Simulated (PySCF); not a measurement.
# C₈H₁₂: runs on many settings, part 2 of 2

PySCF 2.14.0. Atoms count from 0. Earlier steps stand in the parts before.

## (4) Indirect couplings: X3LYP/pcSseg-1

Job settings and geometry (Å):

```
{"job": {"kind": "j", "xc": "X3LYP", "basis": "pcSseg-1", "scf": {"max_cycle": 79}}, "charge": 0, "multiplicity": 1}
C     -0.853553    -1.934654     0.580765
C     -0.636845    -0.666743     0.268997
C     -1.674784     0.404065     0.468753
C     -2.103406     1.034817    -0.856043
C      0.653344    -0.213604    -0.329402
C      1.526268     0.746252     0.426146
C      2.785011     0.445685    -0.321564
C      1.960851    -0.662675     0.251273
H     -1.788027    -2.264328     1.003800
H     -0.106332    -2.693982     0.422821
H     -1.264310     1.184522     1.115259
H     -2.546211    -0.024859     0.966794
H     -1.265707     1.539755    -1.329903
H     -2.892726     1.763915    -0.687927
H     -2.477016     0.270131    -1.533609
H      0.606852    -0.092796    -1.412621
H      1.334849     1.367201     1.274361
H      3.725684     0.676718     0.162443
H      2.803769     0.585644    -1.397702
H      2.207142    -1.454386     0.924325
```

With the program's defaults for keys left out, this is: X3LYP/pcSseg-1 indirect spin-spin coupling, non-relativistic, gas phase.

Log:

```text
final grid: 154128 points
cycle   1  E = -311.7101472262  dE =  1.190e+00  |g| = 4.658e-01  |ddm| = 4.015e+00
cycle   2  E = -311.7002100475  dE =  9.937e-03  |g| = 5.180e-01  |ddm| = 9.511e-01
cycle   3  E = -311.7717243571  dE = -7.151e-02  |g| = 2.927e-02  |ddm| = 5.136e-01
cycle   4  E = -311.7718360810  dE = -1.117e-04  |g| = 1.742e-02  |ddm| = 4.264e-02
cycle   5  E = -311.7719015077  dE = -6.543e-05  |g| = 6.059e-03  |ddm| = 2.136e-02
cycle   6  E = -311.7719099922  dE = -8.484e-06  |g| = 2.077e-03  |ddm| = 6.644e-03
cycle   7  E = -311.7719110530  dE = -1.061e-06  |g| = 2.570e-04  |ddm| = 2.029e-03
cycle   8  E = -311.7719110666  dE = -1.366e-08  |g| = 9.693e-05  |ddm| = 3.551e-04
cycle   9  E = -311.7719110687  dE = -2.075e-09  |g| = 2.669e-05  |ddm| = 1.071e-04
cycle  10  E = -311.7719110689  dE = -1.637e-10  |g| = 7.308e-06  |ddm| = 3.593e-05
converged SCF energy = -311.7719110689

Indirect spin-spin couplings (Hz)
  i      j    bonds     total        FC       PSO       DSO        SD
  0 C    1 C    1     97.473   107.109    -9.846     0.210         -
  0 C    2 C    2      0.675     0.990    -0.290    -0.025         -
  0 C    3 C    3      4.301     4.242     0.108    -0.050         -
  0 C    4 C    2     -0.193     0.049    -0.244     0.001         -
  0 C    5 C    3      3.652     3.597     0.107    -0.053         -
  0 C    6 C    4     -0.190    -0.180     0.058    -0.068         -
  0 C    7 C    3      3.926     4.006    -0.101     0.022         -
  0 C    8 H    1    163.761   162.376     0.704     0.681         -
  0 C    9 H    1    163.418   162.050     0.667     0.701         -
  0 C   10 H    3      6.450     6.597     0.217    -0.364         -
  0 C   11 H    3      4.602     4.908    -0.389     0.082         -
  0 C   12 H    4     -0.292    -0.269     0.257    -0.279         -
  0 C   13 H    4      0.407     0.446     0.275    -0.314         -
  0 C   14 H    4     -0.343    -0.317    -0.014    -0.012         -
  0 C   15 H    3      4.987     5.146     0.087    -0.246         -
  0 C   16 H    4     -0.171    -0.132     0.168    -0.208         -
  1 C    2 C    1     55.080    56.255    -1.440     0.265         -
  1 C    3 C    2     -4.124    -3.938    -0.226     0.040         -
  1 C    4 C    1     65.843    66.858    -1.326     0.311         -
  1 C    5 C    2     -2.279    -2.111    -0.207     0.039         -
  1 C    6 C    3      6.858     6.913     0.016    -0.071         -
  1 C    7 C    2     -1.442    -1.280    -0.193     0.031         -
  1 C    8 H    2     -3.496    -1.541    -1.575    -0.380         -
  1 C    9 H    2     -3.541    -1.619    -1.558    -0.364         -
  1 C   10 H    2     -6.982    -6.959    -0.081     0.058         -
  1 C   11 H    2     -3.196    -2.826    -0.367    -0.003         -
  1 C   12 H    3      1.760     1.801    -0.154     0.113         -
  1 C   13 H    3      7.979     8.044     0.286    -0.350         -
  1 C   14 H    3      2.204     2.104    -0.073     0.174         -
  1 C   15 H    2     -2.080    -2.100    -0.018     0.038         -
  1 C   16 H    3      0.806     0.798    -0.049     0.057         -
  1 C   17 H    4      2.697     2.765     0.253    -0.320         -
  1 C   18 H    4     -0.226    -0.172     0.161    -0.216         -
  1 C   19 H    3      0.506     0.607    -0.111     0.009         -
  2 C    3 C    1     45.649    45.580    -0.117     0.186         -
  2 C    4 C    2      1.906     2.035    -0.176     0.048         -
  2 C    5 C    3      2.183     2.226    -0.077     0.034         -
  2 C    7 C    3      2.332     2.385    -0.006    -0.047         -
  2 C    8 H    3      5.561     5.695    -0.182     0.048         -
  2 C    9 H    3      8.714     8.859     0.309    -0.455         -
  2 C   10 H    1    147.709   145.676     1.094     0.938         -
  2 C   11 H    1    148.200   146.254     1.036     0.910         -
  2 C   12 H    2     -3.567    -3.592     0.148    -0.123         -
  2 C   13 H    2     -2.463    -2.452     0.149    -0.160         -
  2 C   14 H    2     -3.282    -3.293     0.146    -0.135         -
  2 C   15 H    3      0.478     0.510     0.022    -0.054         -
  2 C   19 H    4     -0.175    -0.123     0.159    -0.211         -
  3 C    4 C    3      1.606     1.613    -0.051     0.044         -
  3 C    5 C    4     -0.160    -0.165    -0.000     0.005         -
  3 C    8 H    4     -1.481    -1.440     0.103    -0.143         -
  3 C    9 H    4     -1.332    -1.292     0.246    -0.287         -
  3 C   10 H    2     -4.846    -4.850     0.157    -0.153         -
  3 C   11 H    2     -3.332    -3.301     0.148    -0.180         -
  3 C   12 H    1    140.429   138.433     1.313     0.683         -
  3 C   13 H    1    139.538   137.520     1.400     0.618         -
  3 C   14 H    1    141.598   139.624     1.316     0.658         -
  3 C   15 H    4     -0.604    -0.646    -0.173     0.214         -
  3 C   19 H    5      0.160     0.201     0.199    -0.240         -
  4 C    5 C    1     37.485    38.634    -1.409     0.261         -
  4 C    6 C    2     -0.294    -0.087    -0.222     0.015         -
  4 C    7 C    1     39.162    40.350    -1.447     0.259         -
  4 C    8 H    3      8.227     8.353     0.280    -0.407         -
  4 C    9 H    3      4.977     5.029    -0.200     0.149         -
  4 C   10 H    3      1.711     1.688    -0.130     0.153         -
  4 C   11 H    3      4.881     4.942     0.286    -0.347         -
  4 C   12 H    4      0.186     0.094    -0.329     0.421         -
  4 C   15 H    1    172.831   171.146     0.450     1.234         -
  4 C   16 H    2      2.407     2.475     0.284    -0.351         -
  4 C   17 H    3     13.711    13.796     0.479    -0.564         -
  4 C   18 H    3      6.836     6.803    -0.069     0.102         -
  4 C   19 H    2      2.314     2.389     0.285    -0.359         -
  5 C    6 C    1     36.220    37.338    -1.327     0.209         -
  5 C    7 C    1     -1.018    -0.206    -1.026     0.215         -
  5 C    9 H    4     -0.582    -0.539     0.151    -0.194         -
  5 C   11 H    4      0.402     0.433     0.186    -0.217         -
  5 C   15 H    2     -0.532    -0.751     0.401    -0.182         -
  5 C   16 H    1    198.017   196.771     0.187     1.059         -
  5 C   17 H    2     -2.056    -1.943     0.154    -0.267         -
  5 C   18 H    2     -0.272    -0.469     0.488    -0.291         -
  5 C   19 H    2     -3.077    -3.061     0.488    -0.504         -
  6 C    7 C    1     36.253    37.399    -1.353     0.207         -
  6 C    8 H    5      0.179     0.228     0.262    -0.311         -
  6 C   15 H    3      6.632     6.586    -0.036     0.082         -
  6 C   16 H    2      2.272     2.388     0.359    -0.475         -
  6 C   17 H    1    161.306   159.553     0.951     0.802         -
  6 C   18 H    1    177.109   175.541     0.705     0.863         -
  6 C   19 H    2      2.468     2.588     0.360    -0.479         -
  7 C    8 H    4      0.262     0.304     0.208    -0.249         -
  7 C   10 H    4     -0.203    -0.170     0.090    -0.123         -
  7 C   11 H    4      0.569     0.621     0.222    -0.274         -
  7 C   13 H    5     -0.191    -0.141     0.217    -0.266         -
  7 C   15 H    2     -0.054    -0.260     0.394    -0.189         -
  7 C   16 H    2     -3.125    -3.122     0.499    -0.503         -
  7 C   17 H    2     -2.031    -1.913     0.152    -0.270         -
  7 C   18 H    2     -0.193    -0.393     0.496    -0.295         -
  7 C   19 H    1    200.462   199.264     0.152     1.046         -
  8 H    9 H    2     -0.547    -0.477     3.228    -3.297         -
  8 H   10 H    4     -2.076    -1.854     0.891    -1.113         -
  8 H   13 H    5     -0.210    -0.072     0.647    -0.784         -
  8 H   15 H    4     -2.253    -1.971     1.271    -1.554         -
  8 H   16 H    5     -0.195    -0.027     0.720    -0.888         -
  8 H   18 H    6     -0.189    -0.008     0.883    -1.064         -
  8 H   19 H    5     -0.182    -0.046     0.607    -0.743         -
  9 H   10 H    4     -1.801    -1.505     1.364    -1.660         -
  9 H   15 H    4     -2.159    -2.023     0.352    -0.488         -
  9 H   16 H    5     -0.156     0.034     0.762    -0.952         -
  9 H   19 H    5      0.267    -0.001    -1.425     1.693         -
 10 H   11 H    2    -11.493   -11.481     2.019    -2.031         -
 10 H   12 H    3      3.156     3.196     0.140    -0.180         -
 10 H   13 H    3      2.135     2.229     0.359    -0.453         -
 10 H   14 H    3     11.732    12.121     2.366    -2.755         -
 10 H   15 H    4     -0.965    -0.816     0.711    -0.860         -
 10 H   16 H    5      0.368     0.015    -1.823     2.176         -
 11 H   12 H    3     11.956    12.351     2.352    -2.747         -
 11 H   13 H    3      2.952     3.038     0.246    -0.332         -
 11 H   14 H    3      2.077     2.186     0.402    -0.511         -
 11 H   15 H    4     -0.550    -0.322     1.292    -1.520         -
 11 H   18 H    6     -0.171    -0.017     0.880    -1.034         -
 11 H   19 H    5     -0.195    -0.047     0.715    -0.863         -
 12 H   13 H    2    -12.116   -11.977     2.453    -2.592         -
 12 H   14 H    2    -11.719   -11.594     2.361    -2.485         -
 12 H   15 H    5      0.472     0.111    -1.909     2.270         -
 13 H   14 H    2    -11.880   -11.710     2.502    -2.672         -
 14 H   15 H    5      0.179     0.071    -0.721     0.829         -
 15 H   16 H    3     -0.852    -0.569     2.099    -2.383         -
 15 H   17 H    4     -0.426    -0.131     1.608    -1.903         -
 15 H   18 H    4      1.457     1.132    -1.597     1.923         -
 15 H   19 H    3     -1.079    -0.792     2.112    -2.399         -
 16 H   17 H    3      1.661     1.871     0.701    -0.911         -
 16 H   18 H    3     -0.853    -0.518     2.188    -2.523         -
 16 H   19 H    3      6.906     7.218     1.196    -1.508         -
 17 H   18 H    2     -2.436    -2.304     2.777    -2.910         -
 17 H   19 H    3      1.615     1.825     0.715    -0.925         -
 18 H   19 H    3     -0.811    -0.478     2.206    -2.540         -
```

Run time: 48 s. Hardware: 1 thread of Arm Neoverse V2, shared host; peak memory 1.1 GiB.

The cap on cycles was not reached: the SCF converged in 10 cycles.

The basis is not made for couplings: without tight functions at the nuclei these values are rough.

Couplings of 1 Hz or more, nine at most for each number of bonds, with means over like pairs (isotopes 13C, 1H):

```tsv
pair	bonds	J (Hz)	Fermi contact (Hz)	dihedral (°)
C5–H16	1	199.2	198.0	–
C6–H18	1	177.1	175.5	–
C4–H15	1	172.8	171.1	–
C0–H8	1	163.8	162.4	–
C0–H9	1	163.4	162.1	–
C6–H17	1	161.3	159.6	–
C2–H10	1	148.0	146.0	–
C3–H12	1	140.5	138.5	–
C0–C1	1	97.5	107.1	–
H12–H13	2	-11.9	-11.8	–
H10–H11	2	-11.5	-11.5	–
C1–H10	2	-5.1	-4.9	–
C1–C3	2	-4.1	-3.9	–
C3–H10	2	-4.1	-4.1	–
C1–H9	2	-3.5	-1.6	–
C1–H8	2	-3.5	-1.5	–
C2–H12	2	-3.1	-3.1	–
C5–H19	2	-3.1	-3.1	–
C4–H17	3	13.7	13.8	–
C2–H9	3	8.7	8.9	179
C4–H8	3	8.2	8.4	-179
H16–H19	3	6.9	7.2	0
C1–C6	3	6.9	6.9	–
C4–H18	3	6.8	6.8	–
C6–H15	3	6.6	6.6	–
H10–H12	3	5.7	5.9	–
C2–H8	3	5.6	5.7	-1
C1–H17	4	2.7	2.8	–
H8–H15	4	-2.3	-2.0	–
H9–H15	4	-2.2	-2.0	–
C3–H8	4	-1.5	-1.4	–
H15–H18	4	1.5	1.1	–
C3–H9	4	-1.3	-1.3	–
H8–H10	4	-1.0	-0.9	–
```

The spin-dipole term was not solved, so all couplings lack that part.

## (5) Shielding tensors: OPBE/pcSseg-1 in benzene

The job, as its differences from that of step 4:

```diff
@@ -1,2 +1,2 @@
-{"job": {"kind": "j", "xc": "X3LYP", "basis": "pcSseg-1", "scf": {"max_cycle": 79}}, "charge": 0, "multiplicity": 1}
+{"job": {"kind": "nmr", "xc": "OPBE", "basis": "pcSseg-1", "solvent": "benzene", "pop": true, "scf": {"conv": 1e-07}}, "charge": 0, "multiplicity": 1}
 C     -0.853553    -1.934654     0.580765
```

With the program's defaults for keys left out, this is: GIAO OPBE/pcSseg-1 NMR shielding, non-relativistic, IEF-PCM benzene.

Log:

```text
final grid: 154128 points
cycle   1  E = -311.7182762707  dE =  8.855e-01  |g| = 5.602e-01  |ddm| = 4.058e+00
cycle   2  E = -311.6470475431  dE =  7.123e-02  |g| = 7.676e-01  |ddm| = 1.468e+00
cycle   3  E = -311.8116686610  dE = -1.646e-01  |g| = 4.814e-02  |ddm| = 8.807e-01
cycle   4  E = -311.8118434615  dE = -1.748e-04  |g| = 3.731e-02  |ddm| = 7.902e-02
cycle   5  E = -311.8121837378  dE = -3.403e-04  |g| = 1.216e-02  |ddm| = 4.212e-02
cycle   6  E = -311.8122189549  dE = -3.522e-05  |g| = 4.175e-03  |ddm| = 1.355e-02
cycle   7  E = -311.8122232985  dE = -4.344e-06  |g| = 4.673e-04  |ddm| = 4.847e-03
cycle   8  E = -311.8122233337  dE = -3.520e-08  |g| = 2.944e-04  |ddm| = 8.525e-04
converged SCF energy = -311.8122233337

GIAO shielding tensors (ppm)
atom      isotropic    diamagn.    paramagn.     s11        s22        s33       span
  0 C       74.710     251.908    -177.199    -20.741     95.317    149.553    170.294
  1 C       36.577     260.090    -223.512    -74.102     30.052    153.783    227.885
  2 C      150.630     246.597     -95.967    139.744    140.668    171.479     31.735
  3 C      171.824     247.982     -76.158    160.097    168.794    186.581     26.484
  4 C      140.388     247.704    -107.316    114.331    127.070    179.762     65.431
  5 C      182.037     247.573     -65.536    143.634    193.589    208.888     65.253
  6 C      161.133     257.586     -96.453    148.210    150.348    184.840     36.630
  7 C      182.035     253.933     -71.899    143.247    194.271    208.586     65.338
  8 H       26.354      31.530      -5.176     23.503     25.176     30.384      6.880
  9 H       26.464      32.515      -6.051     22.965     24.741     31.685      8.720
 10 H       29.327      31.450      -2.123     25.443     29.514     33.023      7.581
 11 H       29.456      31.566      -2.110     25.115     28.854     34.400      9.284
 12 H       30.166      30.920      -0.754     25.222     31.268     34.007      8.786
 13 H       30.511      28.102       2.409     26.376     27.385     37.773     11.396
 14 H       30.883      29.754       1.129     27.236     28.770     36.643      9.408
 15 H       30.299      32.036      -1.737     24.484     30.206     36.207     11.723
 16 H       29.917      32.386      -2.470     23.587     28.655     37.508     13.922
 17 H       30.402      30.090       0.313     24.785     25.782     40.640     15.855
 18 H       31.434      31.711      -0.277     25.459     29.207     39.637     14.177
 19 H       29.805      34.103      -4.298     23.462     28.182     37.771     14.308
```

Run time: 24 s. Hardware: 1 thread of Arm Neoverse V2, shared host; peak memory 1 GiB.

This run: δ C1 151.3, C0 113.2, C4 47.5, C2 37.3, H8 5.30, H9 5.20 ppm.

## (6) NMR shieldings: PBE0/3-21G

The job, as its differences from that of step 5:

```diff
@@ -1,2 +1,2 @@
-{"job": {"kind": "nmr", "xc": "OPBE", "basis": "pcSseg-1", "solvent": "benzene", "pop": true, "scf": {"conv": 1e-07}}, "charge": 0, "multiplicity": 1}
+{"job": {"kind": "nmr", "xc": "PBE0", "basis": "3-21G", "pop": true, "scf": {"max_cycle": 59}}, "charge": 0, "multiplicity": 5}
 C     -0.853553    -1.934654     0.580765
```

With the program's defaults for keys left out, this is: PBE0/3-21G.

Log:

```text
NotImplementedError: this response code serves closed shells only; the SCF ended at -309.44029756 Eh with <S^2> = 6.0115
```

Run time: 10 s. Hardware: 1 thread of Arm Neoverse V2, shared host; peak memory 0.59 GiB.

**What went wrong.** The input makes an open shell, and this response code serves closed shells alone. Cure: restore the closed-shell charge and spin, or use an unrestricted response code.

## (7) Comparing the runs: NMR shifts

Isotropic shieldings (ppm) of some atoms, chosen among heavy atoms and hydrogens apart, means over like atoms, with basis size and wall time:

```tsv
run	C1	C0	C4	C2	C6	H10	H16	functions	time
B97-2/STO-3G in cyclohexane	121.1	133.2	197.6	202.5	207.4	31.34	32.06	52	6.3 s
OPBE/pcSseg-1 in benzene	36.6	74.7	140.4	150.6	161.1	29.39	29.86	196	24 s
```

## (8) Summary of results

The summary covers parts 1 to 2.

```
                                                                          quantity                                                                                       value
                                                   lowest singlet (PBE0/def2-SVPD)                                                                 6.29 eV (197 nm), f = 0.033
                                          brightest single state of those computed                                                                 state 3, 7.10 eV, f = 0.128
                                                                    lowest triplet                                                                                     4.35 eV
                                             surface potential, least and greatest                                                                          -0.68 V and 0.83 V
shieldings of C, H (B97-2/STO-3G, cyclohexane, a mean where the table joins atoms)  C1 121.1, C0 133.2, C4 197.6, C2 202.5, C6 207.4, C3 215.6, C5 223.0, H8 28.0 ppm and more
                                    largest coupling of the table (X3LYP/pcSseg-1)                                                                    ¹J(C,H) C5–H16, 199.2 Hz
                                                      range of the shielding of C1                                                                           36.6 to 121.1 ppm
                                                     property runs in this session                                             5, of which 1 failed and 1 gave unsound results
```

**Reading.** Single values in the summary come from the first run of each kind that ended normally (PBE0/def2-SVPD; B97-2/STO-3G; X3LYP/pcSseg-1), which need not be the best level. A minimal basis gives no usable values, so read them as a test of settings alone. The lowest singlet, at 6.29 eV, is HOMO→LUMO 0.80, HOMO−1→LUMO 0.18 and is weak; of the 25 states computed, the strongest absorption comes from states 4 to 5 together at 7.21 eV. The lowest triplet lies 1.93 eV below the lowest singlet (triplets in Tamm-Dancoff, singlets in full TDDFT). States above −ε(HOMO) lie where TDDFT describes them poorly and they hang on the basis; the brightest is among them. In the run at X3LYP/pcSseg-1, the largest coupling of the table is C5–H16 (mean over like pairs), 199.2 Hz, of which the Fermi-contact term gives 198.0 Hz. Couplings across rotatable bonds belong to this one conformer; where others are populated, the observed values are averages. Across the 2 runs the shielding of C1 moves most, between 36.6 (OPBE/pcSseg-1 in benzene) and 121.1 ppm (B97-2/STO-3G in cyclohexane). A minimal basis is unusable for shieldings, so that end is no result. Couplings from bases without tight functions are rough.
